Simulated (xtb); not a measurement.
**singlet C3H8NSi+: levels of theory compared**

Aim: a comparison of 3 runs (GFN2-xTB, GFN0-xTB, GFN1-xTB) of singlet C3H8NSi+. 

The calculation is run with xtb 6.7.1.

8 further runs of the same task are left out: 8 set aside as unsound or not needed.

### Step 1. The molecule

C3H8NSi+ has 13 atoms, charge +1, and is taken as a singlet. As SMILES of the parent species, `[SiH3]CC1[CH]N1`. Geometry: relaxed at GFN2-xTB. This is one conformer, not always the lowest. That shape belongs to the parent species and isn't relaxed for this state.

Bond lengths: Si1–C2 1.903 Å, C2–C3 1.508 Å, C3–C4 1.462 Å, C3–N5 1.461 Å, C4–N5 1.381 Å, Si1–H6 1.462 Å, Si1–H7 1.467 Å, Si1–H8 1.464 Å, C2–H9 1.091 Å, C2–H10 1.090 Å, C3–H11 1.094 Å, C4–H12 1.073 Å, N5–H13 1.015 Å. Some angles: Si1–C2–C3 112.2°, C2–C3–C4 122.0°, C2–C3–N5 116.4°, C4–C3–N5 56.4°, C3–C4–N5 61.8°, C3–N5–C4 61.8°, Si1–C2–H9 110.4°, Si1–C2–H10 110.2°, C3–C2–H9 108.3°, C3–C2–H10 108.3°.

### Step 2. Energy and gradient at GFN2-xTB (run 1)

geom.xyz reads:

```xyz
13
start
Si    -1.170060     1.572490    -0.150090
C      0.239680     0.597140     0.677290
C      0.260850    -0.848510     0.249430
C      1.511440    -1.580470     0.057970
N      0.840610    -1.130690    -1.062110
H     -1.039230     1.496850    -1.604500
H     -2.456660     0.993750     0.252360
H     -1.103670     2.964390     0.297310
H      0.140990     0.632440     1.763660
H      1.202610     1.042860     0.428090
H     -0.640080    -1.402240     0.528510
H      1.815670    -2.582510     0.290410
H      0.397830    -1.755490    -1.728330
```

The run is started by

```console
xtb geom.xyz --chrg 1 --gfn 2 --json --grad --parallel 1 > xtb.out
```

The log of the run:

```text
* xtb version 6.7.1
[...]
          :  # basis functions                  34          :
[...]
          :  # electrons                        28          :
[...]
          :  Hamiltonian                  GFN2-xTB          :
[...]
          :  net charge                          1          :
          :  unpaired electrons                  0          :
[...]
   *** convergence criteria satisfied after 21 iterations ***
[...]
         ::                     SUMMARY                     ::
         :::::::::::::::::::::::::::::::::::::::::::::::::::::
         :: total energy             -14.576765296870 Eh    ::
         :: gradient norm              0.111976391711 Eh/a0 ::
         :: HOMO-LUMO gap              0.169370905174 eV    ::
         ::.................................................::
         :: SCC energy               -14.768658394702 Eh    ::
         :: -> isotropic ES            0.108407273151 Eh    ::
         :: -> anisotropic ES         -0.004905200174 Eh    ::
         :: -> anisotropic XC          0.012240931428 Eh    ::
         :: -> dispersion             -0.006509738069 Eh    ::
         :: repulsion energy           0.191893097832 Eh    ::
         :: add. restraining           0.000000000000 Eh    ::
         :: total charge               1.000000000025 e     ::
         :::::::::::::::::::::::::::::::::::::::::::::::::::::
[...]
        14        1.9323           -0.5792311             -15.7617 (HOMO)
        15        0.0783           -0.5730069             -15.5923 (LUMO)
[...]
          | TOTAL ENERGY              -14.576765296870 Eh   |
          | GRADIENT NORM               0.111976391711 Eh/α |
          | HOMO-LUMO GAP               0.169370905174 eV   |
           -------------------------------------------------
[...]
```

Standard error:

```text
normal termination of xtb
```

Wall time 0.03 s (1 thread of Arm Neoverse V1, shared host).

### Step 3. Energy and gradient at GFN0-xTB (run 2)

xcontrol reads:

```
$chrg 1
$spin 0
$end
```

struc.xyz reads:

```xyz
13

Si    -1.17006     1.57249    -0.15009
C      0.23968     0.59714     0.67729
C      0.26085    -0.84851     0.24943
C      1.51144    -1.58047     0.05797
N      0.84061    -1.13069    -1.06211
H     -1.03923     1.49685    -1.60450
H     -2.45666     0.99375     0.25236
H     -1.10367     2.96439     0.29731
H      0.14099     0.63244     1.76366
H      1.20261     1.04286     0.42809
H     -0.64008    -1.40224     0.52851
H      1.81567    -2.58251     0.29041
H      0.39783    -1.75549    -1.72833
```

The run is started by

```console
xtb --gfn 0 -I xcontrol --grad -- struc.xyz > run.log 2> xtb.err
```

The log of the run:

```text
* xtb version 6.7.1
[...]
          :  # basis functions                  42          :
[...]
          :  # electrons                        28          :
[...]
 Zeroth order Hamiltonian       ...        0 min,  0.000 sec ( 14.775%)
[...]
         ::                     SUMMARY                     ::
         :::::::::::::::::::::::::::::::::::::::::::::::::::::
         :: total energy             -13.763604501540 Eh    ::
         :: gradient norm              0.112172527782 Eh/a0 ::
         :: HOMO-LUMO gap              1.840185859475 eV    ::
         ::.................................................::
         :: H0 energy                -15.210204875062 Eh    ::
         :: repulsion energy           0.203315804408 Eh    ::
         :: electrostat energy         1.271666680456 Eh    ::
         :: -> Gsolv                   0.000000000000 Eh    ::
         ::    -> Gsasa                0.000000000000 Eh    ::
         ::    -> Gshift               0.000000000000 Eh    ::
         :: dispersion energy         -0.002949091789 Eh    ::
         :: short-range corr.         -0.025433019554 Eh    ::
         :: add. restraining           0.000000000000 Eh    ::
         :: total charge               1.000000000000 e     ::
         :::::::::::::::::::::::::::::::::::::::::::::::::::::
[...]
        14        2.0000           -0.4260587             -11.5936 (HOMO)
        15                         -0.3584332              -9.7535 (LUMO)
[...]
          | TOTAL ENERGY              -13.763604501540 Eh   |
          | GRADIENT NORM               0.112172527782 Eh/α |
          | HOMO-LUMO GAP               1.840185859475 eV   |
           -------------------------------------------------
[...]
```

Standard error:

```text
normal termination of xtb
```

Run time: 0.026 s. Hardware: 1 thread of Arm Neoverse V1, shared host.

### Step 4. Energy and forces at GFN1-xTB (run 3)

struc.tmol reads:

```
$coord
     -2.211092949380      2.971575433713     -0.283628994045  si
      0.452929557550      1.128431058059      1.279892606948  c
      0.492935059609     -1.603451514006      0.471354387265  c
      2.856207653804     -2.986655448187      0.109547423445  c
      1.588522677622     -2.136694431853     -2.007097014226  n
     -1.963860080495      2.828636549646     -3.032065566962  h
     -4.642414581323      1.877915336347      0.476891284811  h
     -2.085634031966      5.601885226579      0.561834474112  h
      0.266432486311      1.195138390258      3.332834376957  h
      2.272603534736      1.970719786327      0.808972856691  h
     -1.209575897850     -2.649849560995      0.998739154126  h
      3.431119032699     -4.880236614107      0.548795363853  h
      0.751789744160     -3.317395314519     -3.266070352974  h
$end
```

The run is started by

```console
xtb --json --gfn1 --grad --chrg 1 -- struc.tmol > struc.out
```

The log of the run:

```text
* xtb version 6.7.1
[...]
          :  # basis functions                  42          :
[...]
          :  # electrons                        28          :
[...]
          :  Hamiltonian                  GFN1-xTB          :
[...]
          :  net charge                          1          :
          :  unpaired electrons                  0          :
[...]
   *** convergence criteria satisfied after 35 iterations ***
[...]
         ::                     SUMMARY                     ::
         :::::::::::::::::::::::::::::::::::::::::::::::::::::
         :: total energy             -15.111549993157 Eh    ::
         :: gradient norm              0.116043513432 Eh/a0 ::
         :: HOMO-LUMO gap              0.299208701584 eV    ::
         ::.................................................::
         :: SCC energy               -15.291641213981 Eh    ::
         :: -> electrostatic           0.120734826015 Eh    ::
         :: repulsion energy           0.184594954783 Eh    ::
         :: dispersion energy         -0.004503733959 Eh    ::
         :: halogen bond corr.         0.000000000000 Eh    ::
         :: add. restraining           0.000000000000 Eh    ::
         :: total charge               1.000000000000 e     ::
         :::::::::::::::::::::::::::::::::::::::::::::::::::::
[...]
        14        1.9942           -0.6162149             -16.7681 (HOMO)
        15        0.0065           -0.6052192             -16.4689 (LUMO)
[...]
          | TOTAL ENERGY              -15.111549993157 Eh   |
          | GRADIENT NORM               0.116043513432 Eh/α |
          | HOMO-LUMO GAP               0.299208701584 eV   |
           -------------------------------------------------
[...]
```

Standard error:

```text
normal termination of xtb
```

It took 0.034 s on 1 thread of Arm Neoverse V1, shared host.

### Step 5. The series

| run | level | energy (Eh) | HOMO energy (eV) | LUMO energy (eV) | HOMO–LUMO gap (eV) | wall time |
| --- | --- | --- | --- | --- | --- | --- |
| 1 | GFN2-xTB | -14.576765 | -15.76 | -15.59 | 0.17 | 0.03 s |
| 2 | GFN0-xTB | -13.763605 | -11.59 | -9.75 | 1.84 | 0.026 s |
| 3 | GFN1-xTB | -15.111550 | -16.77 | -16.47 | 0.30 | 0.034 s |

### Step 6. Results

| quantity | value |
| --- | --- |
| run 3: total energy | -15.11155 Eh |
| run 3: HOMO energy | -16.77 eV |
| run 3: LUMO energy | -16.47 eV |
| run 3: HOMO–LUMO gap | 0.30 eV |
| run 3: dispersion energy | -11.82 kJ/mol |
| run 3: largest force on an atom | 4.041 eV/Å |

**Reading.** The HOMO–LUMO gap runs from 0.17 eV (GFN2-xTB) to 1.84 eV (GFN0-xTB). Force-field and semi-empirical energies have zeros of their own, so their totals don't compare. All runs together took 0.09 s, the longest 0.034 s.
